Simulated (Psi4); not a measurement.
# OMP2/cc-pVTZ (density fitting for correlation) run of CuCl (cuprous chloride)

What is the vertical ionisation energy of CuCl (cuprous chloride) at OMP2/cc-pVTZ (density fitting for correlation)? 

The results are computed with Psi4 1.11.

2 further runs of the same task are left out: 2 that didn't finish.

### Step 1. The molecule

CuCl has 2 atoms, charge 0, and is taken as a singlet. SMILES: `[Cl][Cu]`. The shape is that of a PBE0-D4/def2-TZVP optimisation.

Bond lengths: Cl1–Cu2 2.076 Å.

### Step 2. A single-point energy at OMP2/cc-pVTZ (density fitting for correlation)

File clcu.xyz:

```xyz
2
ClCu
Cl     0.898300    -0.345200     0.446400
Cu    -0.868800     0.285000    -0.442400
```

File clcu.py:

```python
import psi4

psi4.set_memory('1600 MB')
psi4.set_num_threads(1)
psi4.core.set_output_file('run.log', False)

with open('clcu.xyz') as f:
    atoms = ''.join(f.readlines()[2:])
molecule = psi4.geometry('0 1\n' + atoms + 'symmetry c1')

psi4.set_options({
    'puream': True,
    'e_convergence': 1e-09,
    'd_convergence': 1e-08,
    'scf_type': 'pk',
    'num_frozen_docc': 10,
})

e = psi4.energy('omp2/cc-pVTZ')
print(f'omp2/cc-pVTZ energy: {e:.10f} Eh')
```

Started as:

```bash
$ python clcu.py
```

run.log:

```text
[...]
  Running in c1 symmetry.
[...]
  Nuclear repulsion =  125.667077291083629
[...]
  Multiplicity = 1
[...]
  Nalpha       = 23
  Nbeta        = 23
[...]
    Number of basis functions: 102
[...]
   @RHF iter   1: -2096.04432654109269   -9.44046e-01   3.97313e-02 DIIS/ADIIS
[...]
   @RHF iter  15: -2098.54211560696831   -4.54747e-12   2.93326e-09 DIIS
[...]
    Orbital Energies [Eh]
    ---------------------
    Doubly Occupied:
       1A   -328.839025     2A   -104.749132     3A    -40.865892
       4A    -35.665902     5A    -35.665902     6A    -35.663302
       7A    -10.474971     8A     -7.941406     9A     -7.940612
      10A     -7.940612    11A     -5.059773    12A     -3.375675
      13A     -3.371964    14A     -3.371964    15A     -0.996014
      16A     -0.549275    17A     -0.549275    18A     -0.547752
      19A     -0.539328    20A     -0.539328    21A     -0.406180
      22A     -0.386848    23A     -0.386848
[...]
  @RHF Final Energy: -2098.54211560696831
   => Energetics <=
    Nuclear Repulsion Energy =            125.6670772910836291
    One-Electron Energy =               -3176.7644322912174175
    Two-Electron Energy =                 952.5552393931651523
    Total Energy =                      -2098.5421156069683093
[...]
 Multipole Moments:
 ------------------------------------------------------------------------------------
     Multipole            Electronic (a.u.)      Nuclear  (a.u.)        Total (a.u.)
 ------------------------------------------------------------------------------------
 L = 1.  Multiply by 2.5417464519 to convert [e a0] to [Debye]
 Dipole X            :          0.0000000           -0.0000000            0.0000000
 Dipole Y            :          0.0000000            0.0000000            0.0000000
 Dipole Z            :         -4.7705548            2.2323122           -2.5382425
 Magnitude           :                                                    2.5382425
[...]
	Warning: cc_lambda option is changed to TRUE
	For this residual convergence, default PCG convergence is:     1.00e-07
[...]
	DF-MP2 Total Energy (a.u.)         : -2099.63864746336867
[...]
	DF-MP2 Total Energy (a.u.)         : -2099.66430239892452
[...]
	DF-OMP2 Total Energy (a.u.)        : -2099.66430239886586
[...]
```

Standard output:

```text
omp2/cc-pVTZ energy: -2099.6643023989 Eh
```

Wall time 85 s (1 thread of AMD EPYC 9R45 (Zen 5), shared host); peak memory 1.4 GiB.

### Step 3. The doublet cation, same level

File job.json:

```json
{
  "schema_name": "qcschema_input",
  "schema_version": 1,
  "molecule": {
    "schema_name": "qcschema_molecule",
    "schema_version": 2,
    "symbols": ["Cl", "Cu"],
    "geometry": [1.69754098, -0.65233346, 0.84357374, -1.64179406, 0.53857195, -0.83601484],
    "molecular_charge": 1,
    "molecular_multiplicity": 2,
    "fix_symmetry": "c1"
  },
  "driver": "energy",
  "model": {
    "method": "omp2",
    "basis": "cc-pVTZ"
  },
  "keywords": {
    "reference": "uhf",
    "puream": true,
    "e_convergence": 1e-09,
    "d_convergence": 1e-08,
    "scf_type": "pk",
    "num_frozen_docc": 10,
    "maxiter": 100
  }
}
```

Started as:

```bash
$ psi4 --qcschema job.json -n 1 --memory 1600MB
```

stdout:

```text
[...]
  Running in c1 symmetry.
[...]
  Nuclear repulsion =  125.667077138529848
[...]
  Multiplicity = 2
[...]
  Nalpha       = 23
  Nbeta        = 22
[...]
    Number of basis functions: 102
[...]
   @UHF iter   1: -2095.60759958996414   -5.07318e-01   3.98714e-02 DIIS/ADIIS
[...]
   @UHF iter  17: -2098.21547792482534   -5.00222e-12   4.49832e-09 DIIS
[...]
   @S^2 Observed:                7.607100876E-01
[...]
    Orbital Energies [Eh]
    ---------------------
    Alpha Occupied:
       1A   -329.086660     2A   -105.145181     3A    -41.112910
       4A    -35.914146     5A    -35.911753     6A    -35.911467
       7A    -10.867520     8A     -8.352614     9A     -8.328845
      10A     -8.327988    11A     -5.309304    12A     -3.628478
      13A     -3.624254    14A     -3.619972    15A     -1.398328
      16A     -0.849665    17A     -0.841170    18A     -0.811662
      19A     -0.788925    20A     -0.788912    21A     -0.771955
      22A     -0.728479    23A     -0.721151
    Alpha Virtual:
      24A     -0.185316    25A     -0.102556    26A     -0.097021
[...]
  @UHF Final Energy: -2098.21547792482534
   => Energetics <=
    Nuclear Repulsion Energy =            125.6670771385298480
    One-Electron Energy =               -3163.2247636386632621
    Two-Electron Energy =                 939.3422085753082911
    Total Energy =                      -2098.2154779248253362
  UHF NO Occupations:
  HONO-2 :   21  A 1.9994574
  HONO-1 :   22  A 1.9958191
[...]
 Multipole Moments:
 ------------------------------------------------------------------------------------
     Multipole            Electronic (a.u.)      Nuclear  (a.u.)        Total (a.u.)
 ------------------------------------------------------------------------------------
 L = 1.  Multiply by 2.5417464519 to convert [e a0] to [Debye]
 Dipole X            :          0.0000000           -0.0000000            0.0000000
 Dipole Y            :         -0.0000000            0.0000000           -0.0000000
 Dipole Z            :         -2.9664188            2.2323122           -0.7341066
 Magnitude           :                                                    0.7341066
[...]
	Warning: cc_lambda option is changed to TRUE
	For this residual convergence, default PCG convergence is:     1.00e-07
[...]
	DF-SCS-MP2 Total Energy (a.u.)     : -2099.17476209754795
	DF-SOS-MP2 Total Energy (a.u.)     : -2099.13087344559335
[...]
	DF-SCS-OMP2 Total Energy (a.u.)    : -2099.19638526358040
	DF-SOS-OMP2 Total Energy (a.u.)    : -2099.07073947720482
	DF-SCS(N)-OMP2 Total Energy (a.u.) : -2098.82985253574907
[...]
	DF-OMP2 Total Energy (a.u.)        : -2099.29696071719809
[...]
```

The result, in JSON:

```text
{
 "driver": "energy",
 "model": {
  "method": "omp2",
  "basis": "cc-pVTZ"
 },
 "success": true,
 "return_result": -2099.296960717198,
 "properties": {
  "calcinfo_nbasis": 102,
  "calcinfo_nmo": 102,
  "calcinfo_nalpha": 23,
  "calcinfo_nbeta": 22,
  "calcinfo_natom": 2,
  "nuclear_repulsion_energy": 125.66707713852985,
  "return_energy": -2099.296960717198,
  "scf_one_electron_energy": -3163.2247636386633,
  "scf_two_electron_energy": 939.3422085753083,
  "scf_dipole_moment": [4.545073724282188e-13, -1.3019445293306187e-12, -0.7341065703485543],
  "scf_total_energy": -2098.2154779248253,
  "scf_iterations": 17,
  "mp2_same_spin_correlation_energy": -0.34291107604191673,
  "mp2_opposite_spin_correlation_energy": -0.7041504005907284,
  "mp2_singles_energy": 0.0,
  "mp2_doubles_energy": -1.0470614766326451,
  "mp2_correlation_energy": -1.0470614766327344,
  "mp2_total_energy": -2099.262539401458
 }
}
```

Run time: 2.1 min. Hardware: 1 thread of AMD EPYC 9R45 (Zen 5), shared host; peak memory 1.4 GiB.

### Step 4. Summary of results

At OMP2/cc-pVTZ (density fitting for correlation), 10 core orbitals frozen:

| quantity | value |
| --- | --- |
| singlet CuCl: total energy | -2099.66430 Eh |
| singlet CuCl: HOMO energy (Hartree–Fock orbitals) | -10.53 eV |
| singlet CuCl: LUMO energy (Hartree–Fock orbitals) | -0.31 eV |
| singlet CuCl: HOMO–LUMO gap (Hartree–Fock orbitals) | 10.22 eV |
| singlet CuCl: correlation energy (10 core orbitals frozen) | -1122.2 mEh |
| doublet cation: total energy | -2099.29696 Eh |
| doublet cation: HOMO energy (Hartree–Fock orbitals) (highest over α and β) | -19.29 eV |
| doublet cation: LUMO energy (Hartree–Fock orbitals) (lowest over α and β) | -7.55 eV |
| doublet cation: correlation energy (10 core orbitals frozen) | -1081.5 mEh |
| doublet cation: ⟨S²⟩ of the reference determinant | 0.761 |
| vertical ionisation energy (to the doublet cation) | 9.996 eV |

What this shows: The vertical ionisation energy comes to 10.00 eV (231 kcal/mol).
